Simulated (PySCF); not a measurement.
# C₆H₈BrF: magnetic properties

Aim: compute the magnetic properties of C₆H₈BrF (`C[C@H](C#CCF)CBr`).

Programs: PySCF 2.14.0, with routines of our own; each step states its level. All values are computed. Atoms count from 0.

## 1. The system as given

16 atoms, charge 0, multiplicity 1; geometry from: GFN2-xTB.

## 2. Magnetic properties: GIAO PBE0/pcSseg-1

What the job is given:

```
{"job": {"kind": "mag", "xc": "PBE0", "basis": "pcSseg-1", "isotopologues": 2}, "charge": 0, "multiplicity": 1}
C     -1.547685     1.150878     0.604683
C     -0.996052    -0.233615     0.261845
C      0.457046    -0.225992     0.305137
C      1.654484    -0.197672     0.356664
C      3.103461    -0.187631     0.347377
F      3.587663    -0.315284    -0.936408
C     -1.409662    -0.683219    -1.138694
Br    -3.335151    -0.986308    -1.254713
H     -2.635040     1.141155     0.571141
H     -1.234821     1.442425     1.604447
H     -1.179505     1.891089    -0.103334
H     -1.362240    -0.963070     0.995389
H      3.490253     0.760395     0.741194
H      3.502113    -1.031533     0.923981
H     -0.934992    -1.626904    -1.406405
H     -1.167471     0.074228    -1.883715
```

Level: GIAO PBE0/pcSseg-1 magnetisability, rotational g tensor and spin-rotation constants, non-relativistic, gas phase.

The run is started by

```
$ OMP_NUM_THREADS=1 python excited_run.py task.json out
```

The driver reads the jobs from task.json and runs them one after another.

Output:

```text
coarse grid: 63488 points
cycle   1  E = -2906.3265554319  dE = -2.750e-01  |g| = 8.619e-01  |ddm| = 4.051e+00
cycle   2  E = -2906.3093886476  dE =  1.717e-02  |g| = 7.569e-01  |ddm| = 1.361e+00
cycle   3  E = -2906.3856106411  dE = -7.622e-02  |g| = 2.189e-01  |ddm| = 9.286e-01
cycle   4  E = -2906.3920759260  dE = -6.465e-03  |g| = 6.966e-02  |ddm| = 2.303e-01
cycle   5  E = -2906.3928961711  dE = -8.202e-04  |g| = 3.065e-02  |ddm| = 8.164e-02
cycle   6  E = -2906.3931093299  dE = -2.132e-04  |g| = 5.222e-03  |ddm| = 2.520e-02
cycle   7  E = -2906.3931157900  dE = -6.460e-06  |g| = 8.198e-04  |ddm| = 7.941e-03
final grid: 134904 points
cycle   8  E = -2906.3931052108  dE =  5.646e-08  |g| = 1.044e-03  |ddm| = 3.846e-03
cycle   9  E = -2906.3931047525  dE =  4.583e-07  |g| = 1.721e-03  |ddm| = 2.867e-03
cycle  10  E = -2906.3931054606  dE = -7.081e-07  |g| = 3.594e-04  |ddm| = 1.702e-03
cycle  11  E = -2906.3931054910  dE = -3.038e-08  |g| = 4.600e-05  |ddm| = 3.391e-04
cycle  12  E = -2906.3931054914  dE = -4.093e-10  |g| = 1.037e-05  |ddm| = 4.517e-05
converged SCF energy = -2906.3931054914

Magnetisability tensor (1e-30 J/T^2)
    -1705.12      -12.83       24.27
      -12.83    -1515.30      -12.24
       24.27      -12.24    -1584.79
isotropic -1601.74   principal values   -1710.38  -1583.12  -1511.71
isotropic susceptibility -96.459 1e-6 cm^3/mol

Inertial axes            a          b          c
rot. const./GHz      3.6766     0.4013     0.3725
chi total          -102.034    -95.146    -92.197
chi diamagnetic    -453.541  -2738.257  -2968.178
chi paramagnetic    351.508   2643.110   2875.981
quadrupole/D A       -2.042      0.291      1.752
g nuclear            0.5994     0.4959     0.5004
g electronic        -0.6071    -0.4983    -0.5033
g total             -0.0077    -0.0024    -0.0029

Spin-rotation constants (kHz, H = +C I.J)
atom  isotope        aa         bb         cc
  5    19F        0.063      0.173      0.169
  7   79Br        0.813      0.683      0.631
  8     1H        0.081     -0.040     -0.040
  9     1H       -0.298     -0.007     -0.037
 10     1H       -0.398     -0.044      0.004
 11     1H       -0.359     -0.040      0.006
 12     1H       -0.193     -0.009     -0.022
 13     1H       -0.272     -0.039      0.014
 14     1H       -0.372     -0.000     -0.022
 15     1H       -0.421     -0.039      0.015
  0    13C*       0.575      0.057      0.052
  1    13C*       0.547      0.069      0.061
  2    13C*       0.252      0.142      0.140
  3    13C*       0.166      0.136      0.129
  4    13C*       0.983      0.070      0.084
  6    13C*       0.623      0.072      0.081
* in the singly substituted isotopologue

Isotopologues: g along a, b, c
2H    at 8,9,10,11,12,1    -0.0066    -0.0023    -0.0028
13C   at 0                 -0.0075    -0.0024    -0.0029
```

Run time: 30 s. Hardware: 1 thread of Intel Xeon 6975P-C, shared host; peak memory 1 GiB.

From this job:

```
              quantity                      value
       magnetisability           -1602·10⁻³⁰ J/T²
  molar susceptibility         -96.5·10⁻⁶ cm³/mol
rotational g (a, b, c)  -0.0077, -0.0024, -0.0029
```

## 3. Magnetic properties: GIAO B3LYP/pcSseg-0

Settings changed since step 2:

```diff
@@ -1,2 +1,2 @@
-{"job": {"kind": "mag", "xc": "PBE0", "basis": "pcSseg-1", "isotopologues": 2}, "charge": 0, "multiplicity": 1}
+{"job": {"kind": "mag", "xc": "B3LYP", "basis": "pcSseg-0"}, "charge": 0, "multiplicity": 1}
 C     -1.547685     1.150878     0.604683
```

With the program's defaults for keys left out, this is: GIAO B3LYP/pcSseg-0 magnetisability, rotational g tensor and spin-rotation constants, non-relativistic, gas phase.

Output:

```text
coarse grid: 63488 points
cycle   1  E = -2903.7621861012  dE = -8.676e-01  |g| = 5.286e-01  |ddm| = 4.326e+00
cycle   2  E = -2903.7299495449  dE =  3.224e-02  |g| = 7.116e-01  |ddm| = 2.010e+00
cycle   3  E = -2903.8147958632  dE = -8.485e-02  |g| = 7.396e-02  |ddm| = 1.073e+00
cycle   4  E = -2903.8151505122  dE = -3.546e-04  |g| = 5.989e-02  |ddm| = 1.509e-01
cycle   5  E = -2903.8159328946  dE = -7.824e-04  |g| = 1.942e-02  |ddm| = 7.133e-02
cycle   6  E = -2903.8160260726  dE = -9.318e-05  |g| = 2.328e-03  |ddm| = 2.576e-02
cycle   7  E = -2903.8160273620  dE = -1.289e-06  |g| = 8.649e-04  |ddm| = 5.081e-03
final grid: 134904 points
cycle   8  E = -2903.8159818939  dE =  1.585e-08  |g| = 9.502e-04  |ddm| = 3.350e-03
cycle   9  E = -2903.8159816710  dE =  2.229e-07  |g| = 1.322e-03  |ddm| = 2.900e-03
cycle  10  E = -2903.8159820877  dE = -4.168e-07  |g| = 3.693e-04  |ddm| = 1.840e-03
cycle  11  E = -2903.8159821210  dE = -3.327e-08  |g| = 4.233e-05  |ddm| = 3.939e-04
cycle  12  E = -2903.8159821214  dE = -4.229e-10  |g| = 6.798e-06  |ddm| = 5.075e-05
converged SCF energy = -2903.8159821214

Magnetisability tensor (1e-30 J/T^2)
    -1722.05      -12.78       22.26
      -12.78    -1533.33      -16.70
       22.26      -16.70    -1622.68
isotropic -1626.02   principal values   -1727.23  -1621.96  -1528.87
isotropic susceptibility -97.921 1e-6 cm^3/mol

Inertial axes            a          b          c
rot. const./GHz      3.6766     0.4013     0.3725
chi total          -103.141    -97.144    -93.478
chi diamagnetic    -453.967  -2739.277  -2969.630
chi paramagnetic    350.826   2642.133   2876.152
quadrupole/D A       -2.960      0.383      2.577
g nuclear            0.5994     0.4959     0.5004
g electronic        -0.6060    -0.4981    -0.5033
g total             -0.0065    -0.0022    -0.0029

Spin-rotation constants (kHz, H = +C I.J)
atom  isotope        aa         bb         cc
  5    19F       -0.638      0.159      0.097
  7   79Br        0.613      0.711      0.670
  8     1H        0.052     -0.045     -0.045
  9     1H       -0.336     -0.011     -0.042
 10     1H       -0.437     -0.049      0.002
 11     1H       -0.408     -0.045      0.002
 12     1H       -0.227     -0.014     -0.026
 13     1H       -0.306     -0.044      0.011
 14     1H       -0.414     -0.007     -0.027
 15     1H       -0.463     -0.046      0.011
  0    13C*       0.560      0.055      0.051
  1    13C*       0.509      0.066      0.060
  2    13C*       0.235      0.139      0.138
  3    13C*       0.156      0.134      0.125
  4    13C*       0.967      0.069      0.083
  6    13C*       0.594      0.068      0.079
* in the singly substituted isotopologue
```

Wall time 13 s (1 thread of Intel Xeon 6975P-C, shared host); peak memory 0.71 GiB.

In short:

```
              quantity                      value
       magnetisability           -1626·10⁻³⁰ J/T²
  molar susceptibility         -97.9·10⁻⁶ cm³/mol
rotational g (a, b, c)  -0.0065, -0.0022, -0.0029
```

## 4. Magnetic properties: GIAO X3LYP/cc-pVDZ

What the job is given:

```
{"job": {"kind": "mag", "xc": "X3LYP", "basis": "cc-pVDZ", "scf": {"damp": 2.0, "max_cycle": 92}}, "charge": 0, "multiplicity": 1}
C     -1.594116     1.185404     0.622823
C     -1.025934    -0.240623     0.269700
C      0.470757    -0.232772     0.314291
C      1.704119    -0.203602     0.367364
C      3.196565    -0.193260     0.357798
F      3.695293    -0.324743    -0.964500
C     -1.451952    -0.703716    -1.172855
Br    -3.435206    -1.015897    -1.292354
H     -2.714091     1.175390     0.588275
H     -1.271866     1.485698     1.652580
H     -1.214890     1.947822    -0.106434
H     -1.403107    -0.991962     1.025251
H      3.594961     0.783207     0.763430
H      3.607176    -1.062479     0.951700
H     -0.963042    -1.675711    -1.448597
H     -1.202495     0.076455    -1.940226
```

Level: GIAO X3LYP/cc-pVDZ magnetisability, rotational g tensor and spin-rotation constants, non-relativistic, gas phase.

Output:

```text
damping 2.00 in the first 6 cycles
final grid: 134904 points
cycle   1  E = -2907.0579755981  dE = -5.196e-01  |g| = 5.970e-01  |ddm| = 7.424e+00
cycle   2  E = -2906.4164032190  dE =  6.416e-01  |g| = 1.865e+00  |ddm| = 2.130e+00
cycle   3  E = -2895.6378229420  dE =  1.078e+01  |g| = 6.152e+00  |ddm| = 9.979e+00
cycle   4  E = -2847.8847602897  dE =  4.775e+01  |g| = 1.069e+01  |ddm| = 5.074e+01
cycle   5  E = -2682.8491258103  dE =  1.650e+02  |g| = 1.068e+01  |ddm| = 1.640e+02
cycle   6  E = -2609.2295269857  dE =  7.362e+01  |g| = 1.203e+01  |ddm| = 2.091e+02
cycle   7  E = -2062.2098633572  dE =  5.470e+02  |g| = 2.305e+01  |ddm| = 2.183e+02
cycle   8  E = -2663.4146786999  dE = -6.012e+02  |g| = 1.287e+01  |ddm| = 1.948e+02
cycle   9  E = -2888.2369548021  dE = -2.248e+02  |g| = 5.561e+00  |ddm| = 7.997e+01
cycle  10  E = -2851.2555124721  dE =  3.698e+01  |g| = 9.952e+00  |ddm| = 5.900e+01
cycle  11  E = -2906.2514077909  dE = -5.500e+01  |g| = 1.847e+00  |ddm| = 4.025e+01
cycle  12  E = -2905.8795185832  dE =  3.719e-01  |g| = 2.167e+00  |ddm| = 7.635e+00
cycle  13  E = -2907.0514649513  dE = -1.172e+00  |g| = 5.524e-01  |ddm| = 4.458e+00
cycle  14  E = -2907.1012143502  dE = -4.975e-02  |g| = 3.431e-01  |ddm| = 1.186e+00
cycle  15  E = -2907.1295876242  dE = -2.837e-02  |g| = 7.244e-02  |ddm| = 4.882e-01
cycle  16  E = -2907.1304404735  dE = -8.528e-04  |g| = 3.000e-02  |ddm| = 1.508e-01
cycle  17  E = -2907.1306523426  dE = -2.119e-04  |g| = 1.003e-02  |ddm| = 5.824e-02
cycle  18  E = -2907.1306767953  dE = -2.445e-05  |g| = 3.051e-03  |ddm| = 2.244e-02
cycle  19  E = -2907.1306791540  dE = -2.359e-06  |g| = 6.123e-04  |ddm| = 5.490e-03
cycle  20  E = -2907.1306792452  dE = -9.121e-08  |g| = 1.773e-04  |ddm| = 1.117e-03
cycle  21  E = -2907.1306792524  dE = -7.208e-09  |g| = 7.144e-05  |ddm| = 4.829e-04
cycle  22  E = -2907.1306792537  dE = -1.228e-09  |g| = 1.562e-05  |ddm| = 1.483e-04
cycle  23  E = -2907.1306792537  dE = -5.457e-11  |g| = 3.225e-06  |ddm| = 3.803e-05
converged SCF energy = -2907.1306792537

Magnetisability tensor (1e-30 J/T^2)
    -1691.85      -12.82       24.67
      -12.82    -1501.21      -14.98
       24.67      -14.98    -1576.15
isotropic -1589.74   principal values   -1697.36  -1575.09  -1496.76
isotropic susceptibility -95.736 1e-6 cm^3/mol

Inertial axes            a          b          c
rot. const./GHz      3.4655     0.3782     0.3511
chi total          -101.240    -94.654    -91.314
chi diamagnetic    -474.034  -2898.150  -3141.992
chi paramagnetic    372.793   2803.496   3050.678
quadrupole/D A       -2.417      0.503      1.914
g nuclear            0.5994     0.4959     0.5004
g electronic        -0.6069    -0.4982    -0.5032
g total             -0.0075    -0.0023    -0.0028

Spin-rotation constants (kHz, H = +C I.J)
atom  isotope        aa         bb         cc
  5    19F        0.836      0.186      0.204
  7   79Br        0.706      0.709      0.655
  8     1H        0.086     -0.036     -0.036
  9     1H       -0.267     -0.005     -0.033
 10     1H       -0.354     -0.039      0.005
 11     1H       -0.316     -0.035      0.007
 12     1H       -0.170     -0.008     -0.019
 13     1H       -0.242     -0.035      0.013
 14     1H       -0.334      0.001     -0.019
 15     1H       -0.375     -0.035      0.015
  0    13C*       0.535      0.053      0.050
  1    13C*       0.538      0.066      0.062
  2    13C*       0.228      0.123      0.121
  3    13C*       0.152      0.119      0.113
  4    13C*       0.898      0.065      0.078
  6    13C*       0.577      0.073      0.081
* in the singly substituted isotopologue
```

Wall time 35 s (1 thread of Intel Xeon 6975P-C, shared host); peak memory 0.86 GiB.

All coordinates were scaled by 1.03, so these values belong to a distorted geometry and are kept out of the summary.

## 5. Magnetic properties side by side

```
              level  ξ (10⁻³⁰ J/T²)     g(a)     g(b)  gap (eV)  functions  time
 GIAO PBE0/pcSseg-1           -1602  -0.0077  -0.0024      7.39        200  30 s
GIAO B3LYP/pcSseg-0           -1626  -0.0065  -0.0022      7.11        104  13 s
```

## 6. Outcome

```
                                           quantity                               value
       magnetisability (step 2, GIAO PBE0/pcSseg-1)                    -1602·10⁻³⁰ J/T²
  molar susceptibility (step 2, GIAO PBE0/pcSseg-1)                  -96.5·10⁻⁶ cm³/mol
rotational g (a, b, c) (step 2, GIAO PBE0/pcSseg-1)           -0.0077, -0.0024, -0.0029
                    magnetisability over the levels           -1626 to -1602·10⁻³⁰ J/T²
                                               runs  0 failed, 1 ended on unsound input
```

In words: Steps that list no spin-orbit terms leave them out, which matters at and beside the heavy atoms. The magnetisability spreads by 1.5 % over 2 levels, from GIAO B3LYP/pcSseg-0 (13 s) to GIAO PBE0/pcSseg-1 (30 s); the runs took 13 s to 30 s. Two levels can agree by chance, so this spread shows no convergence. Vibrational averaging and real surroundings are missing from these values.
